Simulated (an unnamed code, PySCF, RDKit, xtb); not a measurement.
# GeSi2NH6Cl: ranking a sample of isomers, part 2 of 2

Which of a sample of isomers of GeSi2NH6Cl is the most stable in the gas at 298.15 K, and what are its properties? The sample is small against all isomers, and the most stable one of this formula need not be in it.

xtb, the unnamed code and PySCF; isolated molecules. The steps go on from the part before.

## 12. c914a at CCSD(T)/def2-SVP

The input, input.yaml:

```yaml
crystal:
  periodic: [false, false, false]
  atoms:
    - {symbol: Cl, position_ang: [-1.982646, 0.266783, -0.814171]}
    - {symbol: Ge, position_ang: [-1.350313, -0.965337, -2.566512]}
    - {symbol: N, position_ang: [-0.018316, -1.821287, -1.665717]}
    - {symbol: Si, position_ang: [-1.212903, -2.116540, 1.551029]}
    - {symbol: Si, position_ang: [0.516798, -1.664776, 0.020025]}
    - {symbol: H, position_ang: [-0.727968, -3.095831, 2.577189]}
    - {symbol: H, position_ang: [-1.665243, -0.883688, 2.260679]}
    - {symbol: H, position_ang: [-2.366235, -2.739843, 0.830892]}
    - {symbol: H, position_ang: [1.110965, -0.317415, 0.275774]}
    - {symbol: H, position_ang: [1.608496, -2.679973, 0.171492]}
    - {symbol: H, position_ang: [0.502177, -2.499936, -2.220351]}
basis:
  gaussian:
    orbitals: def2-SVP
correlation:
  method: ccsd_t
  frozen_orbitals: {Si: 5, H: 0, "N": 1, Ge: 9, Cl: 5}
```

Run with:

```sh
$ dft run input.yaml --threads 2 --pin off --max-ram 6090MiB --events-out events.jsonl --progress --plain --runs-dir runs
```

The program printed (excerpt; [...] marks lines left out):

```text
Warning: RAYON_NUM_THREADS=2 ignored (pool sized by the plan → 2); use --threads N
Functional definition: HF
  name "HF"
[...]
1262 factors; integrals over basis functions are off by at most 1.1e-3 eV
[...]
mean field -86263.32796498 eV, -3170.1188313292 hartree, gradient 2.6e-6 eV, S^2 0.000000; 0 other end points of the search recorded, 0 dependent functions left out
25 core orbitals not correlated: weight in the atoms' cores, before any rotation towards them, 1.000 or more for the frozen orbitals, at most 0.000 for the correlated occupied ones
reference -86263.32796498 eV, -3170.1188313292 hartree; 20, 20 occupied and 85, 85 virtual orbitals, 1262 factors
second order -19.36477809 eV of doubles, -0.00000000 eV of singles
cycle   1  -20.12657990 eV  change   -7.6e-1 eV  update   1.2e-1
[...]
cycle  10  -20.92419800 eV  change    2.0e-5 eV  update   2.1e-5
perturbative correction -0.63681716 eV, -0.0234025992 hartree
Total energy: -86284.88898014 eV, -3170.9111840218 hartree
```

It took 27 s on 2 threads of Arm Neoverse V2, shared host; peak memory 0.7 GiB.

## 13. Putting it together

Energies in kcal/mol from c977c; G adds the thermal terms to the CCSD(T)/def2-SVP + MP2/def2-TZVPP - MP2/def2-SVP energy. The columns left of the relaxed level are at the tight-binding geometries.

```tsv
label	SMILES	spin	GFN2-xTB	HF/STO-3G	r2SCAN-D4/def2-SVP	PBE0-D4/def2-SVP	HF/def2-SVP	MP2/def2-SVP	CCSD(T)/def2-SVP + MP2/def2-TZVPP - MP2/def2-SVP	G	share at equilibrium	T1
c977c	[SiH3][N]([SiH3])[Ge][Cl]	singlet	0.0	0.0	0.0	0.0	0.0	0.0	0.0	0.0	100.0 %	0.014
c026b	[SiH3][N]([GeH])[SiH2]Cl	singlet	19.3	20.7	7.6	8.5	7.5	7.7	7.0	6.6	< 0.1 %	0.014
c914a	[SiH3][SiH2][NH][Ge][Cl]	singlet	22.7	-1.1	7.7	7.9	14.1	14.0	13.9	15.0	< 0.1 %	0.014
c914b	[SiH3][SiH2][NH][Ge][Cl]	singlet	23.0	-1.0	8.0	8.6	14.3	14.9	14.3	15.9	< 0.1 %	0.014
```

Lowest found: c977c, `[SiH3][N]([SiH3])[Ge][Cl]`, a singlet. Bond lengths: Cl1–Ge2 2.225 Å, Ge2–N3 1.848 Å, N3–Si4 1.776 Å, N3–Si5 1.765 Å, Si4–H6 1.498 Å, Si4–H7 1.489 Å, Si4–H8 1.489 Å, Si5–H9 1.496 Å, Si5–H10 1.493 Å, Si5–H11 1.493 Å. Some angles: Cl1–Ge2–N3 97.0°, Ge2–N3–Si4 124.7°, Ge2–N3–Si5 117.2°, Si4–N3–Si5 118.1°, N3–Si4–H6 105.1°, N3–Si4–H7 111.8°, N3–Si4–H8 111.8°, N3–Si5–H9 106.8°, N3–Si5–H10 111.3°, N3–Si5–H11 111.3°.

```xyz
11

Cl   -1.9148    2.1525   -0.0939
Ge   -1.0526    1.2041    1.7248
N     0.0965    0.0493    0.8532
Si    0.2676   -0.0652   -0.9113
Si    1.0884   -1.0122    1.8551
H     1.3062   -1.1213   -1.1360
H    -0.9983   -0.5004   -1.5637
H     0.7543    1.2109   -1.5045
H     0.7459   -0.7070    3.2793
H     2.5440   -0.7643    1.6337
H     0.7980   -2.4499    1.5752
```

## 14. Density, orbitals and dipole (PBE0/def2-SVPD)

The input, input.yaml:

```yaml
crystal:
  periodic: [false, false, false]
  atoms:
    - symbol: Cl
      position_ang: [-1.914764, 2.152544, -0.093902]
    - symbol: Ge
      position_ang: [-1.052550, 1.204100, 1.724825]
    - symbol: N
      position_ang: [0.096501, 0.049259, 0.853170]
    - symbol: Si
      position_ang: [0.267634, -0.065218, -0.911270]
    - symbol: Si
      position_ang: [1.088361, -1.012196, 1.855096]
    - symbol: H
      position_ang: [1.306203, -1.121336, -1.136020]
    - symbol: H
      position_ang: [-0.998316, -0.500383, -1.563663]
    - symbol: H
      position_ang: [0.754296, 1.210941, -1.504534]
    - symbol: H
      position_ang: [0.745863, -0.707041, 3.279305]
    - symbol: H
      position_ang: [2.544046, -0.764341, 1.633655]
    - symbol: H
      position_ang: [0.797979, -2.449897, 1.575206]
basis:
  gaussian:
    orbitals: def2-SVPD
output: {forces: true, orbitals: {seedname: orbitals}}
hamiltonian:
  xc: pbe0
```

Run with:

```sh
$ dft run input.yaml --threads 2 --pin off --max-ram 6090MiB --events-out events.jsonl --progress --plain --runs-dir runs
```

The program printed (excerpt; [...] marks lines left out):

```text
Warning: RAYON_NUM_THREADS=2 ignored (pool sized by the plan → 2); use --threads N
Functional definition: PBE0
  name "PBE0"
[...]
1739 factors; integrals over basis functions are off by at most 8.3e-4 eV
[...]
mean field -86349.86437295 eV, -3173.2989856656 hartree, gradient 1.2e-5 eV, S^2 0.000000; 0 other end points of the search recorded, 0 dependent functions left out
[...]
Atom 6 at    -0.998316    -0.500383    -1.563663 Å, force     0.007473     0.008674     0.018605 eV/Å
Atom 7 at     0.754296     1.210941    -1.504534 Å, force    -0.008123    -0.008243     0.017556 eV/Å
Atom 8 at     0.745863    -0.707041     3.279305 Å, force    -0.002160     0.002222    -0.001999 eV/Å
Atom 9 at     2.544046    -0.764341     1.633655 Å, force    -0.019115     0.006766    -0.014451 eV/Å
Atom 10 at     0.797979    -2.449897     1.575206 Å, force    -0.004352     0.019791    -0.013876 eV/Å
Dipole moment:     0.202841    -0.217762     0.271983 e Å
```

Wall time 11 s (2 threads of Arm Neoverse V2, shared host); peak memory 0.61 GiB.

## 15. Electronic excitations (TD-PBE0/def2-SVPD)

An in-house driver calls PySCF's response routines at TD-PBE0/def2-SVPD; it has no typed input.

The program printed:

```text
coarse grid: 46512 points
cycle   1  E = -3173.2259486505  dE = -5.840e-01  |g| = 5.826e-01  |ddm| = 3.910e+00
cycle   2  E = -3173.0659663091  dE =  1.600e-01  |g| = 1.005e+00  |ddm| = 1.768e+00
cycle   3  E = -3173.2928141460  dE = -2.268e-01  |g| = 1.546e-01  |ddm| = 1.106e+00
cycle   4  E = -3173.2986204200  dE = -5.806e-03  |g| = 4.456e-02  |ddm| = 2.517e-01
cycle   5  E = -3173.2990839503  dE = -4.635e-04  |g| = 1.197e-02  |ddm| = 7.047e-02
cycle   6  E = -3173.2991313662  dE = -4.742e-05  |g| = 1.152e-03  |ddm| = 1.991e-02
cycle   7  E = -3173.2991317851  dE = -4.189e-07  |g| = 2.526e-04  |ddm| = 2.612e-03
final grid: 91864 points
cycle   8  E = -3173.2990429790  dE = -2.101e-08  |g| = 3.357e-04  |ddm| = 2.894e-03
cycle   9  E = -3173.2990429118  dE =  6.721e-08  |g| = 6.338e-04  |ddm| = 1.160e-03
cycle  10  E = -3173.2990430073  dE = -9.551e-08  |g| = 6.325e-05  |ddm| = 6.948e-04
cycle  11  E = -3173.2990430082  dE = -8.949e-10  |g| = 9.598e-06  |ddm| = 9.155e-05
converged SCF energy = -3173.2990430082

Static polarisability (au): isotropic 107.989, principal 83.176 111.399 129.392

Singlet excitations
state   eV       nm        f      main configurations
  1   4.2885    289.1   0.02971   H->L 0.98
  2   4.9070    252.7   0.07235   H-1->L 0.96
  3   5.3273    232.7   0.00651   H-2->L 0.94
  4   5.8162    213.2   0.01036   H-3->L 0.88
  5   6.0024    206.6   0.00020   H-4->L 0.86
  6   6.2174    199.4   0.00000   H-5->L 0.91
  7   6.3288    195.9   0.00174   H-1->L+1 0.98
  8   6.3683    194.7   0.17360   H->L+1 0.87

Triplet excitations (Tamm-Dancoff, eV): 3.0163 3.9824 5.1493
```

The roots found:

```tsv
excited state	energy (eV)	strength
1	4.288	0.0297
2	4.907	0.0723
3	5.327	0.0065
4	5.816	0.0104
5	6.002	0.0002
6	6.217	0.0000
7	6.329	0.0017
8	6.368	0.1736
```

## 16. NMR shieldings (GIAO PBE0/pcSseg-1)

An in-house driver calls PySCF's response routines at GIAO PBE0/pcSseg-1; it has no typed input.

The program printed:

```text
coarse grid: 46512 points
cycle   1  E = -3173.5444424558  dE = -6.232e-01  |g| = 9.610e-01  |ddm| = 3.163e+00
cycle   2  E = -3173.3402105589  dE =  2.042e-01  |g| = 1.320e+00  |ddm| = 1.580e+00
cycle   3  E = -3173.6265890355  dE = -2.864e-01  |g| = 2.968e-01  |ddm| = 1.155e+00
cycle   4  E = -3173.6461833629  dE = -1.959e-02  |g| = 9.114e-02  |ddm| = 3.018e-01
cycle   5  E = -3173.6477225043  dE = -1.539e-03  |g| = 2.240e-02  |ddm| = 1.048e-01
cycle   6  E = -3173.6478570569  dE = -1.346e-04  |g| = 3.356e-03  |ddm| = 2.774e-02
cycle   7  E = -3173.6478590107  dE = -1.954e-06  |g| = 1.092e-03  |ddm| = 4.205e-03
final grid: 91864 points
cycle   8  E = -3173.6478107347  dE =  7.310e-08  |g| = 1.255e-03  |ddm| = 2.891e-03
cycle   9  E = -3173.6478103280  dE =  4.067e-07  |g| = 1.781e-03  |ddm| = 3.358e-03
cycle  10  E = -3173.6478110948  dE = -7.668e-07  |g| = 4.115e-04  |ddm| = 1.980e-03
cycle  11  E = -3173.6478111299  dE = -3.516e-08  |g| = 3.424e-05  |ddm| = 3.098e-04
cycle  12  E = -3173.6478111303  dE = -3.029e-10  |g| = 6.098e-06  |ddm| = 4.152e-05
converged SCF energy = -3173.6478111303

GIAO shielding tensors (ppm)
atom      isotropic    diamagn.    paramagn.     s11        s22        s33       span
  0 Cl     540.436    1149.253    -608.817     67.652    751.588    802.069    734.416
  1 Ge     904.413    2752.063   -1847.649    199.228   1208.447   1305.565   1106.337
  2 N      101.916     334.794    -232.879   -127.587    192.832    240.502    368.088
  3 Si     408.044     879.558    -471.514    372.324    392.133    459.674     87.350
  4 Si     403.099     878.689    -475.589    362.762    387.615    458.920     96.158
  5 H       26.599      29.739      -3.140     22.763     25.856     31.179      8.416
  6 H       26.179      29.237      -3.059     22.384     24.864     31.287      8.904
  7 H       26.173      29.156      -2.983     22.368     24.884     31.267      8.899
  8 H       26.178      27.703      -1.525     22.922     25.556     30.056      7.134
  9 H       26.466      28.019      -1.553     23.010     24.519     31.869      8.858
 10 H       26.467      28.150      -1.683     23.008     24.519     31.875      8.866
```

Isotropic shieldings, averaged over atoms that the bond graph makes equivalent (absolute, not shifts):

```tsv
atoms	shielding (ppm)
Cl1	540.4
Ge2	904.4
N3	101.9
Si4, Si5	405.6
H6, H7, H8, H9, H10, H11	26.34
```

## 17. The cation at the same geometry (PBE0/def2-SVPD)

The input, input.yaml:

```yaml
crystal:
  periodic: [false, false, false]
  atoms:
    - {symbol: Cl, position_ang: [-1.914764, 2.152544, -0.093902]}
    - {symbol: Ge, position_ang: [-1.052550, 1.204100, 1.724825]}
    - {symbol: "N", position_ang: [0.096501, 0.049259, 0.853170]}
    - {symbol: Si, position_ang: [0.267634, -0.065218, -0.911270]}
    - {symbol: Si, position_ang: [1.088361, -1.012196, 1.855096]}
    - {symbol: H, position_ang: [1.306203, -1.121336, -1.136020]}
    - {symbol: H, position_ang: [-0.998316, -0.500383, -1.563663]}
    - {symbol: H, position_ang: [0.754296, 1.210941, -1.504534]}
    - {symbol: H, position_ang: [0.745863, -0.707041, 3.279305]}
    - {symbol: H, position_ang: [2.544046, -0.764341, 1.633655]}
    - {symbol: H, position_ang: [0.797979, -2.449897, 1.575206]}
basis:
  gaussian:
    orbitals: def2-SVPD
total_charge: 1
magnetization:
  spin_polarized: true
  initial_magnetization: 1
hamiltonian:
  xc: pbe0
```

Run with:

```sh
$ dft run input.yaml --threads 2 --pin off --max-ram 6090MiB --events-out events.jsonl --progress --plain --runs-dir runs
```

The program printed (excerpt; [...] marks lines left out):

```text
Warning: RAYON_NUM_THREADS=2 ignored (pool sized by the plan → 2); use --threads N
Functional definition: PBE0
  name "PBE0"
[...]
1739 factors; integrals over basis functions are off by at most 8.3e-4 eV
[...]
mean field -86340.19309084 eV, -3172.9435726034 hartree, gradient 8.9e-6 eV, S^2 0.761937; 5 other end points of the search recorded, 0 dependent functions left out
reference -86340.19313617 eV, -3172.9435742694 hartree; 45, 44 occupied and 136, 137 virtual orbitals, 1739 factors
Total energy: -86340.19313617 eV, -3172.9435742694 hartree
```

It took 71 s on 2 threads of Arm Neoverse V2, shared host; peak memory 0.93 GiB.

Difference from the parent: 9.67 eV.

## 18. The anion at the same geometry (PBE0/def2-SVPD)

Edit input.yaml of step 17 so:

```diff
@@ -17,3 +17,3 @@
     orbitals: def2-SVPD
-total_charge: 1
+total_charge: -1
 magnetization:
@@ -22,2 +22,4 @@
 hamiltonian:
-  xc: pbe0
+  xc: {name: PBE0}
+scf:
+  lower_state_search: "off"
```

Run with:

```sh
$ dft run input.yaml --threads 2 --pin off --max-ram 6090MiB --events-out events.jsonl --progress --plain --runs-dir runs
```

The program printed (excerpt; [...] marks lines left out):

```text
Warning: RAYON_NUM_THREADS=2 ignored (pool sized by the plan → 2); use --threads N
Functional definition: PBE0
  name "PBE0"
[...]
1739 factors; integrals over basis functions are off by at most 8.3e-4 eV
[...]
mean field -86350.58674291 eV, -3173.3255322720 hartree, gradient 6.5e-6 eV, S^2 0.755357; 0 other end points of the search recorded, 0 dependent functions left out
reference -86350.58678268 eV, -3173.3255337334 hartree; 46, 45 occupied and 135, 136 virtual orbitals, 1739 factors
Total energy: -86350.58678268 eV, -3173.3255337334 hartree
Checks for a lower state left out: stability, starts, cluster_reference, orbital_swaps, neighbouring_geometries, increment
```

Wall time 11 s (2 threads of Arm Neoverse V2, shared host); peak memory 0.69 GiB.

Parent less the species with the added electron: 0.72 eV.

## 19. The triplet at the same geometry (PBE0/def2-SVPD)

The input, input.yaml:

```yaml
basis:
  gaussian:
    orbitals: def2-SVPD
crystal:
  periodic: [false, false, false]
  atoms:
    - symbol: Cl
      position_ang: [-1.914764, 2.152544, -0.093902]
    - symbol: Ge
      position_ang: [-1.052550, 1.204100, 1.724825]
    - symbol: "N"
      position_ang: [0.096501, 0.049259, 0.853170]
    - symbol: Si
      position_ang: [0.267634, -0.065218, -0.911270]
    - symbol: Si
      position_ang: [1.088361, -1.012196, 1.855096]
    - symbol: H
      position_ang: [1.306203, -1.121336, -1.136020]
    - symbol: H
      position_ang: [-0.998316, -0.500383, -1.563663]
    - symbol: H
      position_ang: [0.754296, 1.210941, -1.504534]
    - symbol: H
      position_ang: [0.745863, -0.707041, 3.279305]
    - symbol: H
      position_ang: [2.544046, -0.764341, 1.633655]
    - symbol: H
      position_ang: [0.797979, -2.449897, 1.575206]
magnetization:
  spin_polarized: true
  initial_magnetization: 2
hamiltonian:
  xc: pbe0
```

Run with:

```sh
$ dft run input.yaml --threads 2 --pin off --max-ram 6090MiB --events-out events.jsonl --progress --plain --runs-dir runs
```

The program printed (excerpt; [...] marks lines left out):

```text
Warning: RAYON_NUM_THREADS=2 ignored (pool sized by the plan → 2); use --threads N
Functional definition: PBE0
  name "PBE0"
[...]
1739 factors; integrals over basis functions are off by at most 8.3e-4 eV
[...]
mean field -86346.82426664 eV, -3173.1872638194 hartree, gradient 3.6e-5 eV, S^2 2.003896; 2 other end points of the search recorded, 0 dependent functions left out
reference -86346.82431026 eV, -3173.1872654222 hartree; 46, 44 occupied and 135, 137 virtual orbitals, 1739 factors
Total energy: -86346.82431026 eV, -3173.1872654222 hartree
```

Run time: 23 s. Hardware: 2 threads of Arm Neoverse V2, shared host; peak memory 0.89 GiB.

It lies 3.04 eV above the singlet.

## 20. Summary of results

The summary covers parts 1 to 2.

| quantity | value |
| --- | --- |
| lowest structure found | [SiH3][N]([SiH3])[Ge][Cl], singlet |
| next finalist | [SiH3][N]([GeH])[SiH2]Cl, singlet, 6.6 kcal/mol higher in G |
| share at equilibrium, among the finalists | 100.0 % |
| funnel | 53 starts, 45 minima at GFN2-xTB, 11 screening runs, 1 rescued, 4 relaxed, 4 ranked |
| dipole moment (PBE0/def2-SVPD) | 1.94 D |
| HOMO energy (PBE0/def2-SVPD) | -7.79 eV |
| LUMO energy (PBE0/def2-SVPD) | -2.39 eV |
| HOMO–LUMO gap (PBE0/def2-SVPD) | 5.40 eV |
| lowest excitation (TD-PBE0/def2-SVPD) | 4.29 eV (f = 0.030) |
| strongest of the states computed, same level | 6.37 eV (f = 0.174) |
| lowest triplet excitation, same level, Tamm-Dancoff | 3.02 eV |
| vertical ionisation energy | 9.67 eV |
| vertical electron affinity | 0.72 eV |
| vertical triplet less singlet | +3.04 eV |

`[SiH3][N]([SiH3])[Ge][Cl]` comes out lowest. Among the finalists first place is clear (6.6 kcal/mol); structures outside the list aren't covered. GFN2-xTB, r2SCAN-D4/def2-SVP, PBE0-D4/def2-SVP, HF/def2-SVP and MP2/def2-SVP already put its bonding pattern lowest among the structures in one piece; HF/STO-3G favours the singlet [SiH3][SiH2][NH][Ge][Cl]. 2 minima inside the window were never screened. The search is not exhaustive (a finite list of starts, one conformer a finalist), so a lower isomer can't be ruled out. The lowest isomer need not be the one that is made and kept in a bottle, which depends on barriers.
